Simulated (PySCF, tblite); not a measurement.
# C3H12GeN2: geometry, infrared bands and NMR shifts

What infrared bands and NMR shifts should C3H12GeN2 (`CCC[NH][GeH2][NH2]`) show?

Computed with tblite 0.8.0 and PySCF 2.14.0, with density-fitted response routines of our own, on a single molecule in the gas phase. Atoms count from 0, in the outputs and in this text.

**1. The molecule as given**

18 atoms, charge 0, multiplicity 1; geometry from: force field or distance geometry start.

Bonds of the start (Å): C0–C1 1.52, C1–C2 1.54, C2–N3 1.43, N3–Ge4 1.85, Ge4–N5 1.87, C0–H6 1.14, C0–H7 1.11, C0–H8 1.12, C1–H9 1.09, C1–H10 1.12, C2–H11 1.11, C2–H12 1.09, N3–H13 1.06, Ge4–H14 1.54, Ge4–H15 1.56, N5–H16 1.06, N5–H17 1.06.

**2. Relaxing the molecule with GFN2-xTB**

Job settings and geometry (Å):

```
{"job": {"kind": "relax", "xc": "GFN2-xTB", "basis": "xTB"}, "charge": 0, "multiplicity": 1}
C     -2.072600     0.943400     0.044200
C     -1.982600    -0.515800    -0.372900
C     -0.544000    -0.685500    -0.896200
N      0.352500    -0.331000     0.165200
Ge     2.135000    -0.485500    -0.309300
N      2.772600     1.057200    -1.141700
H     -3.042100     1.403700    -0.336200
H     -1.997300     1.037700     1.145700
H     -1.271100     1.563500    -0.439800
H     -2.726000    -0.783600    -1.128900
H     -2.079700    -1.205000     0.498200
H     -0.441100    -1.773600    -1.064400
H     -0.382500    -0.123400    -1.811500
H      0.109900    -0.953600     0.984000
H      2.422800    -1.664800    -1.255500
H      2.939900    -0.674100     1.012900
H      2.092900     1.842200    -0.908800
H      3.704600     1.354800    -0.726200
```

Started as:

```sh
OMP_NUM_THREADS=1 python probes_run.py task.json out
```

The driver reads the jobs from task.json and runs them one after another.

The program printed:

```text
step      E/eV     max force
  0    -552.01940    2.130
  1    -552.27535    0.809
  2    -552.35719    0.830
  3    -552.41587    0.542
  4    -552.45616    0.391
  5    -552.48003    0.346
  6    -552.50066    0.297
  7    -552.51251    0.250
  8    -552.52249    0.230
  9    -552.52944    0.169
 10    -552.53473    0.160
 11    -552.53990    0.171
 12    -552.54634    0.214
 13    -552.55346    0.202
 14    -552.55962    0.171
 15    -552.56419    0.174
 16    -552.56808    0.152
 17    -552.57201    0.124
 18    -552.57566    0.122
 19    -552.57894    0.140
 20    -552.58255    0.154
 21    -552.58725    0.165
 22    -552.59282    0.180
 23    -552.59816    0.170
 24    -552.60276    0.168
 25    -552.60714    0.171
 26    -552.61219    0.213
 27    -552.61827    0.242
 28    -552.62516    0.208
 29    -552.63280    0.203
 30    -552.64053    0.358
 31    -552.64718    0.367
 32    -552.65603    0.294
 33    -552.66497    0.323
 34    -552.67302    0.199
 35    -552.68003    0.193
 36    -552.68823    0.169
 37    -552.69266    0.220
 38    -552.69764    0.245
 39    -552.70303    0.159
 40    -552.70653    0.122
 41    -552.70898    0.142
 42    -552.71186    0.211
 43    -552.71602    0.228
 44    -552.71990    0.163
 45    -552.72277    0.110
 46    -552.72464    0.142
 47    -552.72647    0.177
 48    -552.72830    0.150
 49    -552.72941    0.096
 50    -552.73026    0.065
 51    -552.73084    0.072
 52    -552.73156    0.072
 53    -552.73208    0.057
 54    -552.73277    0.065
 55    -552.73342    0.060
 56    -552.73419    0.077
 57    -552.73498    0.067
 58    -552.73585    0.065
 59    -552.73689    0.085
 60    -552.73812    0.111
 61    -552.73924    0.096
 62    -552.74008    0.079
 63    -552.74077    0.066
 64    -552.74161    0.102
 65    -552.74285    0.150
 66    -552.74429    0.141
 67    -552.74538    0.077
 68    -552.74602    0.080
 69    -552.74664    0.084
 70    -552.74738    0.102
 71    -552.74868    0.085
 72    -552.74915    0.045
 73    -552.74953    0.043
 74    -552.74979    0.040
 75    -552.75008    0.052
 76    -552.75031    0.039
 77    -552.75049    0.034
 78    -552.75063    0.033
 79    -552.75076    0.033
 80    -552.75094    0.047
 81    -552.75118    0.050
 82    -552.75144    0.036
 83    -552.75164    0.029
 84    -552.75178    0.031
 85    -552.75188    0.032
 86    -552.75199    0.032
 87    -552.75211    0.029
 88    -552.75221    0.023
 89    -552.75229    0.018
 90    -552.75236    0.019
 91    -552.75242    0.018
 92    -552.75249    0.021
 93    -552.75256    0.024
 94    -552.75264    0.021
 95    -552.75273    0.020
 96    -552.75281    0.022
 97    -552.75289    0.020
 98    -552.75298    0.024
 99    -552.75310    0.025
100    -552.75327    0.040
101    -552.75349    0.042
102    -552.75376    0.041
103    -552.75407    0.052
104    -552.75438    0.040
105    -552.75458    0.030
106    -552.75469    0.023
107    -552.75479    0.029
108    -552.75489    0.034
109    -552.75500    0.025
110    -552.75510    0.021
111    -552.75518    0.020
112    -552.75524    0.018
113    -552.75529    0.012
114    -552.75532    0.014
115    -552.75535    0.014
116    -552.75540    0.016
117    -552.75546    0.018
118    -552.75552    0.017
119    -552.75558    0.017
120    -552.75565    0.021
121    -552.75575    0.027
122    -552.75589    0.029
123    -552.75605    0.030
124    -552.75623    0.037
125    -552.75641    0.038
126    -552.75663    0.032
127    -552.75688    0.038
128    -552.75707    0.032
129    -552.75716    0.017
130    -552.75719    0.011
131    -552.75721    0.010
```

The steps of the relaxation: (not every step is listed)

| step | energy from step 0 (eV) | largest force (eV/Å) |
| --- | --- | --- |
| 0 | 0.0000 | 2.1297 |
| 1 | -0.2559 | 0.8095 |
| 2 | -0.3378 | 0.8303 |
| 3 | -0.3965 | 0.5418 |
| 4 | -0.4368 | 0.3910 |
| 5 | -0.4606 | 0.3462 |
| 6 | -0.4813 | 0.2973 |
| 7 | -0.4931 | 0.2502 |
| 8 | -0.5031 | 0.2300 |
| 19 | -0.5595 | 0.1401 |
| 30 | -0.6211 | 0.3577 |
| 41 | -0.6896 | 0.1423 |
| 52 | -0.7122 | 0.0725 |
| 63 | -0.7214 | 0.0660 |
| 74 | -0.7304 | 0.0401 |
| 85 | -0.7325 | 0.0319 |
| 96 | -0.7334 | 0.0217 |
| 107 | -0.7354 | 0.0285 |
| 118 | -0.7361 | 0.0175 |
| 126 | -0.7372 | 0.0322 |
| 127 | -0.7375 | 0.0383 |
| 128 | -0.7377 | 0.0316 |
| 129 | -0.7378 | 0.0172 |
| 130 | -0.7378 | 0.0111 |
| 131 | -0.7378 | 0.0101 |

Distances of close pairs at the start and the end, largest changes first:

| bond | before (Å) | after (Å) | change (Å) |
| --- | --- | --- | --- |
| Ge4–N5 | 1.865 | 1.809 | -0.056 |
| N5–H17 | 1.063 | 1.009 | -0.054 |
| N5–H16 | 1.064 | 1.011 | -0.054 |
| C0–H6 | 1.139 | 1.088 | -0.051 |
| N3–Ge4 | 1.851 | 1.803 | -0.048 |
| N3–H13 | 1.057 | 1.010 | -0.047 |
| Ge4–H15 | 1.559 | 1.514 | -0.045 |
| C0–H8 | 1.123 | 1.088 | -0.035 |

The next job starts from the end point, and lists it.

**3. Vibrational analysis with GFN2-xTB**

Job settings and geometry (Å):

```
{"job": {"kind": "ir", "xc": "GFN2-xTB", "basis": "xTB"}, "charge": 0, "multiplicity": 1}
C     -1.833625     1.082709     0.002289
C     -1.904837    -0.365247    -0.462655
C     -0.539296    -0.877638    -0.926164
N      0.422356    -0.871403     0.159812
Ge     2.173663    -0.500374    -0.055615
N      2.188748     1.029381    -1.021278
H     -2.802217     1.419758     0.364655
H     -1.107213     1.175609     0.806121
H     -1.526092     1.726891    -0.818798
H     -2.611808    -0.455163    -1.290072
H     -2.262203    -0.994913     0.356186
H     -0.661559    -1.881660    -1.357376
H     -0.151813    -0.219992    -1.707401
H      0.179478    -1.550485     0.866841
H      3.014444    -1.459206    -0.872151
H      2.712054    -0.437508     1.357955
H      1.611684     1.779551    -0.666816
H      3.089476     1.406008    -1.276710
```

The program printed:

```text
mode    cm-1     km/mol
  1      40.3      0.25
  2      67.2      0.90
  3     130.0      1.25
  4     141.3      0.52
  5     212.7      8.46
  6     218.5     14.69
  7     271.7      9.78
  8     291.3      1.06
  9     395.3     36.89
 10     474.3    111.96
 11     518.4    145.10
 12     532.1    124.55
 13     596.2     49.43
 14     648.5     58.47
 15     674.2     32.47
 16     694.1    205.51
 17     803.2    245.21
 18     813.9      7.92
 19     835.1    161.98
 20     913.6      2.14
 21     928.0      8.35
 22    1028.3     27.28
 23    1089.4     31.33
 24    1112.2      2.06
 25    1143.8     56.59
 26    1218.3      8.71
 27    1261.9      1.65
 28    1323.3      3.33
 29    1344.0      5.05
 30    1361.2     33.61
 31    1407.1      3.97
 32    1476.0      2.26
 33    1486.4      0.50
 34    1489.9     32.78
 35    1497.8      1.62
 36    1505.6      3.65
 37    1866.8    286.49
 38    1890.5    668.93
 39    2855.6    105.29
 40    2960.0      9.74
 41    2972.4     67.66
 42    2977.9     48.59
 43    3029.6     55.20
 44    3032.6     47.60
 45    3038.7     27.15
 46    3416.0      7.90
 47    3425.8      0.72
 48    3461.9      2.47
```

The strongest bands and the atoms that carry them (share of the mass-weighted mode):

| cm⁻¹ | km/mol | atoms |
| --- | --- | --- |
| 474 | 112.0 | H14 37 %, H15 35 % |
| 518 | 145.1 | H13 28 %, N5 18 %, H16 13 %, H17 11 % |
| 532 | 124.5 | H13 20 %, N5 13 %, H16 12 %, H14 10 % |
| 694 | 205.5 | H15 49 %, N3 17 % |
| 803 | 245.2 | H16 31 %, H17 24 %, H14 18 %, H15 13 % |
| 835 | 162.0 | H14 49 %, H15 40 % |
| 1867 | 286.5 | H14 58 %, H15 41 % |
| 1890 | 668.9 | H15 58 %, H14 41 % |

**4. NMR shieldings: PBE0/pcSseg-1**

Same as in step 3 but for these lines:

```diff
@@ -1,2 +1,2 @@
-{"job": {"kind": "ir", "xc": "GFN2-xTB", "basis": "xTB"}, "charge": 0, "multiplicity": 1}
+{"job": {"kind": "nmr", "xc": "PBE0", "basis": "pcSseg-1"}, "charge": 0, "multiplicity": 1}
 C     -1.833625     1.082709     0.002289
```

Method: GIAO PBE0/pcSseg-1 NMR shielding, non-relativistic, gas phase.

The program printed:

```text
coarse grid: 62864 points
cycle   1  E = -2307.1622569407  dE = -2.248e-01  |g| = 1.010e+00  |ddm| = 3.708e+00
cycle   2  E = -2307.0665387111  dE =  9.572e-02  |g| = 1.182e+00  |ddm| = 1.299e+00
cycle   3  E = -2307.2705571943  dE = -2.040e-01  |g| = 1.515e-01  |ddm| = 9.005e-01
cycle   4  E = -2307.2751173055  dE = -4.560e-03  |g| = 5.383e-02  |ddm| = 1.515e-01
cycle   5  E = -2307.2755846522  dE = -4.673e-04  |g| = 8.531e-03  |ddm| = 4.456e-02
cycle   6  E = -2307.2755990495  dE = -1.440e-05  |g| = 3.275e-03  |ddm| = 9.588e-03
cycle   7  E = -2307.2756010869  dE = -2.037e-06  |g| = 7.704e-04  |ddm| = 2.789e-03
final grid: 133112 points
cycle   8  E = -2307.2755536370  dE =  4.856e-09  |g| = 9.961e-04  |ddm| = 2.273e-03
cycle   9  E = -2307.2755533714  dE =  2.656e-07  |g| = 1.515e-03  |ddm| = 1.986e-03
cycle  10  E = -2307.2755538461  dE = -4.746e-07  |g| = 8.505e-05  |ddm| = 1.177e-03
cycle  11  E = -2307.2755538477  dE = -1.642e-09  |g| = 2.169e-05  |ddm| = 9.809e-05
cycle  12  E = -2307.2755538478  dE = -6.276e-11  |g| = 2.623e-06  |ddm| = 1.349e-05
converged SCF energy = -2307.2755538478

GIAO shielding tensors (ppm)
atom      isotropic    diamagn.    paramagn.     s11        s22        s33       span
  0 C      173.907     248.159     -74.252    158.092    176.807    186.823     28.730
  1 C      156.066     247.834     -91.768    147.483    151.179    169.537     22.053
  2 C      140.396     244.281    -103.885    116.777    148.089    156.323     39.546
  3 N      235.870     325.437     -89.567    190.789    233.529    283.291     92.502
  4 Ge    1362.344    2755.232   -1392.887   1290.634   1320.706   1475.692    185.058
  5 N      265.833     318.680     -52.847    214.494    266.305    316.701    102.206
  6 H       30.732      28.905       1.826     25.935     27.956     38.305     12.370
  7 H       29.797      32.112      -2.315     24.877     31.029     33.485      8.608
  8 H       31.207      31.003       0.204     27.040     29.513     37.069     10.028
  9 H       30.219      29.915       0.303     25.586     28.118     36.953     11.367
 10 H       30.515      31.281      -0.766     26.221     29.045     36.279     10.058
 11 H       28.398      29.829      -1.431     21.823     28.117     35.254     13.430
 12 H       28.753      31.794      -3.041     23.273     30.469     32.517      9.244
 13 H       32.334      34.859      -2.525     22.419     31.167     43.417     20.997
 14 H       26.541      28.230      -1.689     19.974     20.978     38.670     18.697
 15 H       26.557      29.051      -2.494     19.965     21.027     38.678     18.713
 16 H       32.105      33.778      -1.673     23.180     29.364     43.770     20.590
 17 H       32.042      29.311       2.732     23.408     26.981     45.738     22.331
```

Run time: 28 s. Hardware: 1 thread of Intel Xeon Platinum 8488C, shared host; peak memory 0.97 GiB.

Shifts follow as δ = σ(reference) − σ, with reference shieldings (ppm) from runs at the same level and on the same kind of geometry: ¹H TMS 31.72, ¹³C TMS 186.9, ¹⁵N NH3 267.7, ⁷³Ge GeMe4 1331. The references are single molecules in the gas phase, so shifts against H2O, NH3, PH3, H3PO4 or CFCl3 are not on the usual liquid scales and can be off by tens of ppm. Atoms listed in one row are averaged.

| atoms | environment | σ (ppm) | δ (ppm) |
| --- | --- | --- | --- |
| C2 | sp3 CH2 bonded to N | 140.4 | 46.5 |
| C1 | sp3 CH2 | 156.1 | 30.9 |
| C0 | methyl carbon | 173.9 | 13.0 |
| H14, H15 | hydrogen on a germanium bonded to 2 N | 26.55 | 5.17 |
| H11, H12 | hydrogen on an sp3 CH2 bonded to N | 28.58 | 3.14 |
| H9, H10 | hydrogen on an sp3 CH2 | 30.37 | 1.35 |
| H6, H7, H8 | hydrogen on a methyl carbon | 30.58 | 1.14 |
| H16, H17 | hydrogen on a nitrogen bonded to Ge | 32.07 | -0.36 |
| H13 | hydrogen on a nitrogen bonded to C, Ge | 32.33 | -0.62 |
| N3 | nitrogen bonded to C, Ge, H | 235.9 | 31.9 |
| N5 | nitrogen bonded to Ge, 2 H | 265.8 | 1.9 |
| Ge4 | germanium bonded to 2 N, 2 H | 1362 | -31 |

The run also stored atomic charges by several schemes (e):

| atoms | Mulliken | IAO | Hirshfeld | ESP fit |
| --- | --- | --- | --- | --- |
| C0 | -0.28 | -0.42 | -0.12 | -0.23 |
| C1 | -0.26 | -0.25 | -0.07 | 0.05 |
| C2 | -0.01 | -0.14 | -0.03 | 0.14 |
| N3 | -0.75 | -0.65 | -0.24 | -0.62 |
| Ge4 | 0.79 | 0.89 | 0.41 | 0.65 |
| N5 | -0.68 | -0.82 | -0.32 | -0.94 |

Mayer bond orders: C0–C1 1.05, C1–C2 1.04, C2–N3 0.93, N3–Ge4 0.91, Ge4–N5 0.94.

**5. What came out**

| quantity | value |
| --- | --- |
| strongest single infrared mode (GFN2-xTB) | 1890 cm⁻¹, 669 km/mol |
| zero-point energy (GFN2-xTB) | 92.7 kcal/mol |
| ¹³C shifts against TMS (PBE0/pcSseg-1) | 46.5, 30.9, 13.0 ppm |
| ¹H shifts against TMS (PBE0/pcSseg-1, means over atoms taken as alike) | 5.17, 3.14, 1.35, 1.14, -0.36, -0.62 ppm |
| ¹⁵N shifts against NH3 (PBE0/pcSseg-1) | 31.9, 1.9 ppm |
| ⁷³Ge shifts against GeMe4 (PBE0/pcSseg-1) | -31 ppm |

In words: The optimisation took 131 steps and gained 0.738 eV; among the close pairs (by a distance rule), Ge4–N5 changed most, from 1.865 to 1.809 Å. All 48 modes are real, so the xTB geometry is a minimum. The strongest single mode, at 1890 cm⁻¹, moves mainly H15 and H14. Unscaled tight-binding wavenumbers are off by several per cent, some by more. Its intensities can rank the bands wrongly. At PBE0/pcSseg-1: The largest span, 185 ppm, is at Ge4, where the paramagnetic term is -1393 ppm. Spin-orbit coupling is left out, which matters for shieldings and couplings at and beside the heavy atoms.
